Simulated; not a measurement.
# LiTi: a trial structure relaxed

Where does this trial cell of LiTi go when cell and atoms are let free?

Method: DFT PBE, scalar-relativistic, plane waves, PAW.

## (1) The structure to begin with

The structure is hexagonal, space group P6_3/mmc (No. 194). The conventional cell has a = 3.380 Å, b = 3.380 Å, c = 4.488 Å, α = 90.00°, β = 90.00°, γ = 120.00°. Around Li (site symmetry -3m) lie 2 Li at 2.24 Å and 6 Ti at 2.25 Å. Ti (site symmetry -6m2) has 6 Li at 2.25 Å as nearest neighbours.

As a file:

```
Li Ti
1.0
     3.38022    0.00000    0.00000
    -1.69011    2.92736    0.00000
     0.00000    0.00000    4.48782
Li Ti
2 2
Cartesian
  0.0000 0.0000 0.0000
  0.0000 0.0000 2.2439
  0.0000 1.9516 1.1220
  1.6901 0.9758 3.3659
```

A structure generator made this guess: species swapped into a database cell of SbPt (P6_3/mmc, No. 194), with Ti on the Sb sites and Li on the Pt sites. Lengths come from tabulated atomic sizes and are only a guess.

## (2) Probe: one point on a coarse mesh

input.yaml reads:

```yaml
crystal:
  lattice:
    - [3.38022373, 0.0, 0.0]
    - [-1.69011186, 2.92735962, 0.0]
    - [0.0, 0.0, 4.48782122]
  atoms:
    - { symbol: Li, position: [0.0, 0.0, 0.0] }
    - { symbol: Li, position: [0.0, 0.0, 0.5] }
    - { symbol: Ti, position: [0.33333333, 0.66666667, 0.25] }
    - { symbol: Ti, position: [0.66666667, 0.33333333, 0.75] }
basis:
  ecutwfc: 420
kpoints:
  mp_grid: { grid: [6, 6, 4] }
hamiltonian:
  xc: pbe
scf:
  occupations: { method: gaussian, width: 0.1 }
  lower_state_search: "off"
output:
  forces: true
  stress: true
  eigenvalues: true
```

Run with:

```console
dft run input.yaml --threads 1 --pin off --max-ram 2048MiB --backend cpu --events-out ev --progress --plain --runs-dir out
```

The program printed (excerpt; [...] marks lines left out):

```text
Warning: RAYON_NUM_THREADS=1 ignored (pool sized by the plan → 1); use --threads N
[...]
Pseudopotentials: kind: paw
Pseudopotential: Li, paw, valence charge 3, recommended cutoff 420 eV (normal), Li.paw
Pseudopotential: Ti, paw, valence charge 12, recommended cutoff 420 eV (normal), Ti.paw
Functional definition: PBE
[...]
Crystal: 4 atoms, lattice volume = 44.408 Å³
Basis set: ecut = 420 eV, 891 PW (Γ), exchange–correlation on 48×48×60 points (8 copies of the dense FFT grid, shifted against one another)
Bands: 19, of which v1, the nominal top of the filled ones, is band 15 counted from 1 (14 counted from 0)
Symmetry: 24 space group operations
Space group: P63/mmc (ITA 194), of the structure as read, at distance tolerance 3.5e-5 Å
[...]
Entropy (-TS):   -0.038651 eV (-9.663 meV/atom)
Fermi energy:    12.420382 eV
[...]
--- Forces (eV/Å), atoms counted from 1 ---
  atom   1  Li     0.00000000    -0.00000000     0.00000000
  atom   2  Li     0.00000000     0.00000000     0.00000000
  atom   3  Ti     0.00000000    -0.00000000    -0.00000000
  atom   4  Ti    -0.00000000     0.00000000     0.00000000
[...]
--- Stress (GPa, compression-positive) ---
       52.676980      -0.000000      -0.000000
       -0.000000      52.676980       0.000000
       -0.000000       0.000000      35.409049
  P = ⅓ Tr σ = 46.9210 GPa (469.210 kbar)
--- Band table (eV; the first three rows and the last of 21) ---
  k-point 0: bands = ["-43.6343", "-43.5245", "-33.0419", "-32.9201", "-20.1509", "-19.9067", "-19.9067", "-19.7900", "-19.7900", "-19.7036", "7.3020", "9.1989", "12.1551", "12.1551", "13.4113", "13.4113", "13.6867", "13.6867", "14.4752"]
[...]
```

It took 1.7 s on 1 thread of Arm Neoverse V1, shared host; peak memory 0.29 GiB.

From the probe: pressure 46.9 GPa, largest force 0.00 eV/Å, gap on this mesh none (metal). A guess like this is first relaxed loosely on the coarse mesh.

## (3) A loose first relaxation

input.yaml: that of step 2 with these lines changed.

```diff
@@ -23 +23,6 @@
   eigenvalues: true
+relax:
+  adjacent_minimum: "off"
+  f_tol: 0.04
+  max_steps: 70
+  cell: { stress_tol: 0.4 }
```

Run with:

```console
dft run input.yaml --threads 1 --pin off --max-ram 2048MiB --backend cpu --events-out ev --progress --plain --runs-dir out
```

The program printed:

```text
Warning: RAYON_NUM_THREADS=1 ignored (pool sized by the plan → 1); use --threads N
Engine: dft, aarch64-unknown-linux-gnu
[... 4 set-up lines as earlier in the session ...]
  parameter kappa = 0.804
  parameter beta = 0.06672455060314922
  exchange = pbe_x(kappa = kappa, mu = beta*pi^2/3)
  correlation = pbe_c(beta = beta)
Crystal: 4 atoms, lattice volume = 44.408 Å³
Basis set: ecut = 420 eV, 891 PW (Γ), exchange–correlation on 48×48×60 points (8 copies of the dense FFT grid, shifted against one another)
Bands: 19, of which v1, the nominal top of the filled ones, is band 15 counted from 1 (14 counted from 0)
[... 2 set-up lines as earlier in the session ...]
k-points: 21 of 144
Non-local potential: Li, projectors of the file, l = 0: 3, l = 1: 2, l = 2: 1
Non-local potential: Ti, projectors of the file, l = 0: 3, l = 1: 2, l = 2: 3, l = 3: 1
PAW form: soft (Blöchl's): semilocal exchange-correlation on the pseudo side does not see the compensation charge
PAW one-centre angular grid: Li, 110 points (default); XC on 64 Gauss nodes
PAW one-centre angular grid: Ti, 590 points (default); XC on 64 Gauss nodes
Initial density: superposition of atomic densities (neutral atoms: chi_scale 0, normalization atom), corrected by the library's trained network
Initial wavefunctions: pseudopotential atomic-orbital guess
Functional: x = pbe(κ = 0.804, μ = 0.2195149727645171), c = pbe(β = 0.06672455060314922)
SCF iter   1: F=—  HF=-5401.869512 eV  |F-HF|=—  |Δ(HF+E_count)|=         —  Δρ=1.46e-2  dr2=1.10e-1  ethr=1.77e-3  ⟨swp⟩=4.5  Hψ=1597  notcnv=0
preconditioner: auto → none  [metal: Δε(μ)=0.018 eV  Ē_g=2.388 eV  σ=0.100 eV  W_gap=0.10  n_scr=8 (ndim 8)  ℏωp=17.6 eV  f_vac=0.000  D(μ)=7.92/eV (n_scr^D=134)  sad-step TF]
SCF iter   2: F=—  HF=-5401.851066 eV  |F-HF|=—  |Δ(HF+E_count)|=   1.84e-2  Δρ=8.62e-3  dr2=4.05e-2  ethr=3.67e-4  ⟨swp⟩=2.0  Hψ=636  notcnv=0  defer=1
SCF iter   3: F=—  HF=-5401.840854 eV  |F-HF|=—  |Δ(HF+E_count)|=   1.02e-2  Δρ=6.85e-4  dr2=1.84e-4  ethr=1.35e-4  ⟨swp⟩=2.0  Hψ=573  notcnv=0  defer=1
SCF iter   4: F=—  HF=-5401.840925 eV  |F-HF|=—  |Δ(HF+E_count)|=   7.07e-5  Δρ=2.89e-4  dr2=3.15e-5  ethr=6.13e-7  ⟨swp⟩=2.2  Hψ=645  notcnv=0  defer=1
SCF iter   5: F=—  HF=-5401.840849 eV  |F-HF|=—  |Δ(HF+E_count)|=   7.56e-5  Δρ=7.38e-5  dr2=1.95e-6  ethr=1.05e-7  ⟨swp⟩=2.2  Hψ=558  notcnv=0  defer=1
SCF iter   6: F=-5401.840850 eV  HF=-5401.840850 eV  |F-HF|=5.43e-9  |Δ(HF+E_count)|=   2.88e-7  Δρ=6.98e-6  dr2=1.14e-8  ethr=3.33e-10  ⟨swp⟩=3.0  Hψ=1437  notcnv=0
SCF 1 converged in 6 iterations: F = -5401.840850 eV  dr2 = 1.14e-8
relax step   1: F+E_penalty+E_count = -5401.84084953 eV  Δ(F+E_penalty+E_count) = +0.000e0 eV  max|allowed force component| = 4.337e-17 eV/Å  Δτ_max = 0.0000 Å  P = +46.921 GPa  Ω = 44.408 Å³  (6 SCF iters, dr2 threshold 1.00e-7 eV, accepted)
Crystal: 4 atoms, lattice volume = 50.301 Å³
Basis set: ecut = 420 eV, 981 PW (Γ), exchange–correlation on 48×48×60 points (8 copies of the dense FFT grid, shifted against one another)
Initial density: handed on by an earlier stage of this run
Initial wavefunctions: those handed on with the density
iter 1 solved again at ethr=1.50e-5 eV; its pass at ethr=3.10e-3 eV (dr2=4.51e-3 eV) is discarded
SCF iter   1: F=—  HF=-5403.259849 eV  |F-HF|=—  |Δ(HF+E_count)|=         —  Δρ=3.41e-3  dr2=4.37e-3  ethr=1.50e-5  ⟨swp⟩=2.2  Hψ=2677  notcnv=0
preconditioner: auto → Kerker (q_TF=auto, 2.503 Å⁻¹)  [metal: Δε(μ)=0.011 eV  Ē_g=2.252 eV  σ=0.100 eV  W_gap=0.06  n_scr=20 (ndim 8)  ℏωp=16.6 eV  f_vac=0.000  D(μ)=9.30/eV (n_scr^D=170)]
SCF iter   2: F=—  HF=-5403.260086 eV  |F-HF|=—  |Δ(HF+E_count)|=   2.38e-4  Δρ=2.15e-3  dr2=2.20e-3  ethr=1.46e-5  ⟨swp⟩=1.0  Hψ=399  notcnv=0
SCF iter   3: F=—  HF=-5403.259951 eV  |F-HF|=—  |Δ(HF+E_count)|=   1.35e-4  Δρ=4.98e-4  dr2=1.36e-4  ethr=7.35e-6  ⟨swp⟩=2.1  Hψ=610  notcnv=0
SCF iter   4: F=—  HF=-5403.259830 eV  |F-HF|=—  |Δ(HF+E_count)|=   1.21e-4  Δρ=1.45e-4  dr2=1.12e-5  ethr=4.52e-7  ⟨swp⟩=2.1  Hψ=512  notcnv=0
SCF iter   5: F=—  HF=-5403.259828 eV  |F-HF|=—  |Δ(HF+E_count)|=   2.10e-6  Δρ=3.34e-5  dr2=7.09e-7  ethr=3.73e-8  ⟨swp⟩=2.1  Hψ=498  notcnv=0
SCF iter   6: F=-5403.259828 eV  HF=-5403.259828 eV  |F-HF|=2.06e-8  |Δ(HF+E_count)|=   1.09e-7  Δρ=9.32e-6  dr2=3.48e-8  ethr=1.33e-9  ⟨swp⟩=5.1  Hψ=1854  notcnv=0
SCF 2 converged in 6 iterations: F = -5403.259828 eV  dr2 = 3.48e-8
relax step   2: F+E_penalty+E_count = -5403.25982762 eV  Δ(F+E_penalty+E_count) = -1.419e0 eV  max|allowed force component| = 1.145e-16 eV/Å  Δτ_max = 0.0000 Å  P = +27.747 GPa  Ω = 50.301 Å³  energy of the carried Pulay correction = -6.722e-4 eV  (6 SCF iters, dr2 threshold 4.00e-7 eV, accepted)
Crystal: 4 atoms, lattice volume = 55.964 Å³
Basis set: ecut = 420 eV, 1095 PW (Γ), exchange–correlation on 48×48×60 points (8 copies of the dense FFT grid, shifted against one another)
iter 1 solved again at ethr=4.26e-5 eV; its pass at ethr=3.10e-3 eV (dr2=1.28e-2 eV) is discarded
SCF iter   1: F=—  HF=-5404.115458 eV  |F-HF|=—  |Δ(HF+E_count)|=         —  Δρ=4.79e-3  dr2=1.37e-2  ethr=4.26e-5  ⟨swp⟩=2.0  Hψ=2755  notcnv=0
preconditioner: auto → Kerker (q_TF=auto, 2.459 Å⁻¹)  [metal: Δε(μ)=0.043 eV  Ē_g=2.101 eV  σ=0.100 eV  W_gap=0.23  n_scr=20 (ndim 8)  ℏωp=15.7 eV  f_vac=0.000  D(μ)=9.22/eV (n_scr^D=158)]
SCF iter   2: F=—  HF=-5404.113105 eV  |F-HF|=—  |Δ(HF+E_count)|=   2.35e-3  Δρ=2.06e-3  dr2=2.16e-3  ethr=4.26e-5  ⟨swp⟩=2.0  Hψ=477  notcnv=0
SCF iter   3: F=—  HF=-5404.113089 eV  |F-HF|=—  |Δ(HF+E_count)|=   1.63e-5  Δρ=6.89e-4  dr2=2.27e-4  ethr=7.22e-6  ⟨swp⟩=2.0  Hψ=489  notcnv=0
SCF iter   4: F=—  HF=-5404.112936 eV  |F-HF|=—  |Δ(HF+E_count)|=   1.53e-4  Δρ=1.33e-4  dr2=9.85e-6  ethr=7.56e-7  ⟨swp⟩=1.9  Hψ=615  notcnv=0
iter 5 did not close the SCF: its close was put off for the readings that it lacked (scf_convergence_deferred on its scf_iter line)
SCF iter   5: F=-5404.112936 eV  HF=-5404.112936 eV  |F-HF|=7.71e-8  |Δ(HF+E_count)|=   1.14e-7  Δρ=1.88e-5  dr2=2.03e-7  ethr=3.28e-8  ⟨swp⟩=2.0  Hψ=478  notcnv=0
SCF iter   6: F=-5404.112936 eV  HF=-5404.112936 eV  |F-HF|=1.45e-9  |Δ(HF+E_count)|=   2.90e-8  Δρ=3.93e-6  dr2=8.42e-9  ethr=6.78e-10  ⟨swp⟩=2.8  Hψ=1467  notcnv=0
SCF 3 converged in 6 iterations: F = -5404.112936 eV  dr2 = 8.42e-9
relax step   3: F+E_penalty+E_count = -5404.11293576 eV  Δ(F+E_penalty+E_count) = -8.531e-1 eV  max|allowed force component| = 9.657e-17 eV/Å  Δτ_max = 0.0000 Å  P = +14.878 GPa  Ω = 55.964 Å³  energy of the carried Pulay correction = -1.245e-3 eV  (6 SCF iters, dr2 threshold 4.00e-7 eV, accepted)
[... from here on, the SCF cycles and remarks between the steps are left out ...]
relax step   4: F+E_penalty+E_count = -5404.59374717 eV  Δ(F+E_penalty+E_count) = -4.808e-1 eV  max|allowed force component| = 8.327e-17 eV/Å  Δτ_max = 0.0000 Å  P = +6.311 GPa  Ω = 60.716 Å³  energy of the carried Pulay correction = -1.679e-3 eV  (6 SCF iters, dr2 threshold 4.00e-7 eV, accepted)
relax step   5: F+E_penalty+E_count = -5404.88527194 eV  Δ(F+E_penalty+E_count) = -2.915e-1 eV  max|allowed force component| = 1.133e-16 eV/Å  Δτ_max = 0.0000 Å  P = +0.230 GPa  Ω = 63.834 Å³  energy of the carried Pulay correction = -1.945e-3 eV  (6 SCF iters, dr2 threshold 4.00e-7 eV, accepted)
relax step   6: F+E_penalty+E_count = -5405.04779635 eV  Δ(F+E_penalty+E_count) = -1.625e-1 eV  max|allowed force component| = 5.089e-17 eV/Å  Δτ_max = 0.0000 Å  P = -2.083 GPa  Ω = 63.696 Å³  energy of the carried Pulay correction = -1.936e-3 eV  (6 SCF iters, dr2 threshold 4.00e-7 eV, accepted)
relax step   7: F+E_penalty+E_count = -5405.15918674 eV  Δ(F+E_penalty+E_count) = -1.114e-1 eV  max|allowed force component| = 2.776e-17 eV/Å  Δτ_max = 0.0000 Å  P = -1.768 GPa  Ω = 61.739 Å³  energy of the carried Pulay correction = -1.773e-3 eV  (6 SCF iters, dr2 threshold 4.00e-7 eV, accepted)
relax step   8: F+E_penalty+E_count = -5405.22366507 eV  Δ(F+E_penalty+E_count) = -6.448e-2 eV  max|allowed force component| = 1.619e-16 eV/Å  Δτ_max = 0.0000 Å  P = -0.540 GPa  Ω = 59.241 Å³  energy of the carried Pulay correction = -1.556e-3 eV  (6 SCF iters, dr2 threshold 4.00e-7 eV, accepted)
relax step   9: F+E_penalty+E_count = -5405.23524673 eV  Δ(F+E_penalty+E_count) = -1.158e-2 eV  max|allowed force component| = 8.327e-17 eV/Å  Δτ_max = 0.0000 Å  P = +0.164 GPa  Ω = 57.646 Å³  energy of the carried Pulay correction = -1.412e-3 eV  (6 SCF iters, dr2 threshold 4.00e-7 eV, accepted)
relax step  10: F+E_penalty+E_count = -5405.55033015 eV  Δ(F+E_penalty+E_count) = -3.151e-1 eV  max|allowed force component| = 8.327e-17 eV/Å  Δτ_max = 0.0000 Å  P = +6.959 GPa  Ω = 57.646 Å³  stress off target by 1.01e1 GPa  SCF on the basis re-selected at this cell (its energy is not comparable with the rows above)  (7 SCF iters)
relax step  11: F+E_penalty+E_count = -5405.69507093 eV  Δ(F+E_penalty+E_count) = -1.447e-1 eV  max|allowed force component| = 2.961e-16 eV/Å  Δτ_max = 0.0000 Å  P = +4.867 GPa  Ω = 58.095 Å³  energy of the carried Pulay correction = -2.094e-5 eV  (6 SCF iters, dr2 threshold 4.00e-7 eV, accepted)
relax step  12: F+E_penalty+E_count = -5405.74997266 eV  Δ(F+E_penalty+E_count) = -5.490e-2 eV  max|allowed force component| = 1.665e-16 eV/Å  Δτ_max = 0.0000 Å  P = -1.014 GPa  Ω = 63.768 Å³  energy of the carried Pulay correction = -7.074e-4 eV  (6 SCF iters, dr2 threshold 4.00e-7 eV, accepted)
relax step  13: F+E_penalty+E_count = -5405.75636747 eV  Δ(F+E_penalty+E_count) = -6.395e-3 eV  max|allowed force component| = 1.295e-16 eV/Å  Δτ_max = 0.0000 Å  P = -0.114 GPa  Ω = 62.563 Å³  energy of the carried Pulay correction = -5.456e-4 eV  (6 SCF iters, dr2 threshold 4.00e-7 eV, accepted)
Basis set: ecut = 420 eV, 1229 PW (Γ), exchange–correlation on 64×64×48 points (8 copies of the dense FFT grid, shifted against one another)
iter 1 solved again at ethr=1.07e-8 eV; its pass at ethr=3.10e-3 eV (dr2=3.22e-6 eV) is discarded
SCF iter   1: F=—  HF=-5405.756934 eV  |F-HF|=—  |Δ(HF+E_count)|=         —  Δρ=3.97e-4  dr2=2.53e-6  ethr=1.07e-8  ⟨swp⟩=2.7  Hψ=2657  notcnv=0
preconditioner: auto → Kerker (q_TF=auto, 2.414 Å⁻¹)  [metal: Δε(μ)=0.049 eV  Ē_g=2.183 eV  σ=0.100 eV  W_gap=0.26  n_scr=20 (ndim 8)  ℏωp=14.8 eV  f_vac=0.000  D(μ)=3.75/eV (n_scr^D=32)]
SCF iter   2: F=—  HF=-5405.757237 eV  |F-HF|=—  |Δ(HF+E_count)|=   3.03e-4  Δρ=2.02e-4  dr2=9.24e-7  ethr=8.42e-9  ⟨swp⟩=2.6  Hψ=617  notcnv=0
SCF iter   3: F=—  HF=-5405.757314 eV  |F-HF|=—  |Δ(HF+E_count)|=   7.73e-5  Δρ=1.52e-5  dr2=3.29e-8  ethr=3.08e-9  ⟨swp⟩=2.0  Hψ=506  notcnv=0
iter 4 did not close the SCF: its close was put off for the readings that it lacked (scf_convergence_deferred on its scf_iter line)
SCF iter   4: F=-5405.757314 eV  HF=-5405.757314 eV  |F-HF|=1.84e-9  |Δ(HF+E_count)|=   3.35e-7  Δρ=1.50e-6  dr2=6.72e-10  ethr=1.10e-10  ⟨swp⟩=2.0  Hψ=632  notcnv=0
iter 5 did not close the SCF: its close was put off for the readings that it lacked (scf_convergence_deferred on its scf_iter line)
SCF iter   5: F=-5405.757314 eV  HF=-5405.757314 eV  |F-HF|=1.18e-10  |Δ(HF+E_count)|=   1.91e-9  Δρ=4.55e-7  dr2=8.10e-11  ethr=2.24e-12  ⟨swp⟩=2.0  Hψ=707  notcnv=0
SCF iter   6: F=-5405.757314 eV  HF=-5405.757314 eV  |F-HF|=1.82e-12  |Δ(HF+E_count)|=  1.51e-10  Δρ=5.90e-8  dr2=1.15e-12  ethr=1.00e-12  ⟨swp⟩=2.0  Hψ=1100  notcnv=0
SCF 14 converged in 6 iterations: F = -5405.757314 eV  dr2 = 1.15e-12
relax step  14: F+E_penalty+E_count = -5405.75731441 eV  Δ(F+E_penalty+E_count) = -9.469e-4 eV  max|allowed force component| = 1.295e-16 eV/Å  Δτ_max = 0.0000 Å  P = -0.078 GPa  Ω = 62.563 Å³  stress off target by 1.61e-1 GPa  SCF on the basis re-selected at this cell (its energy is not comparable with the rows above)  (6 SCF iters)
basis re-selected at this cell: Δ(F+E_penalty+E_count) = -9.469e-4 eV, ΔP = +0.036 GPa vs the last step (what re-selecting the basis moved, of the pressure what is left beyond the Pulay correction that the steps carried, after the strain that the cell walked since its last selection, with what the two solves' SCF thresholds leave and, on support functions, any second-order correction that the steps lacked; it is no measure of the basis error at this ecutwfc). The dense FFT grid was sized anew with the basis: this SCF ran on 32×32×24 points, the steps before it on 30×30×25, so part of this shift can come from that change (see relax.cell in the input reference). This SCF's stress stands 1.61e-1 GPa from its target on what of the cell is left free (relax.cell.stress_tol is 4.00e-1 GPa) and its largest allowed force component is 1.30e-16 eV/Å (relax.f_tol is 4.00e-2 eV/Å): within both
SCF converged after 6 iterations
Free energy (F): -5405.757314 eV
Harris-Foulkes:  -5405.757314 eV  (|F-HF|=1.82e-12)
Internal energy: -5405.738581 eV  (E = F + TS)
E sigma→0 (E₀):  -5405.747948 eV
Entropy (-TS):   -0.018733 eV (-4.683 meV/atom)
Fermi energy:    8.148054 eV
--- Per-component energies (eV) ---
  E_band       = -578.527700
  E_kinetic    = 584.281699
  E_local      = -2207.641340  (includes V_loc(G=0)·N_el)
  E_nonlocal   = -48.755498
  E_hartree    = 863.741843
  E_xc         = -214.086420
  E_vxc        = -268.402718  (∫ρ·V_xc dr)
  E_paw        = -2136.564216  (= ΣΔE_a)
  E_vpaw       = -365.493814  (= ΣTr[D̂ρ^β])
  E_aug_tail   = 0.000288  (compensation charges beyond the density's cutoff)
  E_ewald      = -2246.714938
  E_smearing   = -0.018733  (= −TS)
  E_closure    = -0.000000  (closes the sum)
  Σ components = -5405.757314   (vs F -5405.757314, Δ=0.00e0)
--- Forces (eV/Å), atoms counted from 1 ---
  atom   1  Li    -0.00000000     0.00000000    -0.00000000
  atom   2  Li    -0.00000000    -0.00000000     0.00000000
  atom   3  Ti    -0.00000000     0.00000000     0.00000000
  atom   4  Ti    -0.00000000    -0.00000000     0.00000000
  max |Σ_I F_I| component: 3.70e-17 eV/Å
--- Stress (GPa, compression-positive) ---
       -0.036073       0.000000       0.000000
        0.000000      -0.036073      -0.000000
        0.000000      -0.000000      -0.160685
  P = ⅓ Tr σ = -0.0776 GPa (-0.776 kbar)
--- Band table (eV; the first three rows and the last of 21) ---
  k-point 0: bands = ["-48.8717", "-48.8282", "-38.1657", "-37.4278", "-25.1519", "-25.1519", "-25.0918", "-25.0277", "-25.0277", "-24.9760", "3.2452", "7.0444", "7.0473", "7.0473", "8.8303", "8.8303", "8.9509", "8.9509", "9.6890"]
  k-point 1: bands = ["-48.8641", "-48.8333", "-38.0605", "-37.5389", "-25.1319", "-25.1319", "-25.0951", "-25.0440", "-25.0440", "-25.0135", "3.9704", "7.0334", "7.0704", "7.0704", "8.0831", "8.0831", "9.3554", "9.3554", "10.0472"]
  k-point 2: bands = ["-48.8474", "-48.8474", "-37.8027", "-37.8027", "-25.0861", "-25.0861", "-25.0861", "-25.0861", "-25.0746", "-25.0746", "5.7505", "5.7505", "7.3287", "7.3287", "7.3287", "7.3287", "10.2456", "10.2456", "10.2456"]
  k-point 20: bands = ["-48.8471", "-48.8471", "-37.8031", "-37.8031", "-25.1656", "-25.1656", "-25.0878", "-25.0878", "-24.9972", "-24.9972", "6.8917", "6.8917", "7.3731", "7.3731", "7.9549", "7.9549", "8.9229", "8.9229", "9.7569"]
--- Relaxed structure (12 steps of the walk, 12 accepted, 2 SCFs on fresh bases) ---
  F+E_penalty+E_count = -5405.75731441 eV   max|allowed force component| = 1.295e-16 eV/Å   (the final SCF, on the basis selected at the relaxed cell)
  cell:  # Å, volume = 62.5629 Å³
    - [4.496624361768499, -3.840170885276818e-9, -6.751290841444643e-27]
    - [-2.2483121775585646, 3.8941909304875937, 6.846263267451347e-18]
    - [1.5458096790775107e-33, 1.0495740031690431e-17, 3.572833061886461]
  atoms:
    - { symbol: Li, position: [-5.421409884980409e-34, 3.3878347742488134e-34, -2.1904320476644383e-35] }
    - { symbol: Li, position: [-1.5407439555097887e-33, -1.925929944387236e-33, 0.4999999999999999] }
    - { symbol: Ti, position: [0.3333333333333334, 0.6666666666666666, 0.24999999999999994] }
    - { symbol: Ti, position: [0.6666666666666667, 0.3333333333333333, 0.7499999999999999] }
```

Wall time 21 s (1 thread of Arm Neoverse V1, shared host); peak memory 0.33 GiB.

Relaxation path:

| step | energy from step 1 (eV/cell) | largest force component (eV/Å) | pressure (GPa) | volume (Å³) |
| --- | --- | --- | --- | --- |
| 1 | 0.0000 | 0.0000 | 46.92 | 44.41 |
| 2 | -1.4190 | 0.0000 | 27.75 | 50.30 |
| 3 | -2.2721 | 0.0000 | 14.88 | 55.96 |
| 4 | -2.7529 | 0.0000 | 6.31 | 60.72 |
| 5 | -3.0444 | 0.0000 | 0.23 | 63.83 |
| 6 | -3.2069 | 0.0000 | -2.08 | 63.70 |
| 7 | -3.3183 | 0.0000 | -1.77 | 61.74 |
| 8 | -3.3828 | 0.0000 | -0.54 | 59.24 |
| 9 | -3.3944 | 0.0000 | 0.16 | 57.65 |
| 10 | -3.7095 | 0.0000 | 6.96 | 57.65 |
| 11 | -3.8542 | 0.0000 | 4.87 | 58.09 |
| 12 | -3.9091 | 0.0000 | -1.01 | 63.77 |
| 13 | -3.9155 | 0.0000 | -0.11 | 62.56 |
| 14 | -3.9165 | 0.0000 | -0.08 | 62.56 |

Step 1 is the start. Steps 10, 14 each repeat the geometry before them on a plane-wave basis chosen anew, so the energy can jump there without any move.

|  | before | after | change |
| --- | --- | --- | --- |
| a (Å) | 3.380 | 4.497 | +33.0 % |
| b (Å) | 3.380 | 4.497 | +33.0 % |
| c (Å) | 4.488 | 3.573 | -20.4 % |
| volume (Å³/atom) | 11.10 | 15.64 | +40.9 % |
| shortest distance (Å) | 2.244 | 1.786 | -20.4 % |
| space group (0.01 Å) | P6_3/mmc | P6_3/mmc | same |

Forces and stress were held to the start's 24 operations: a distortion of lower symmetry was not tested.

(Part 1 of 3 ends here.)
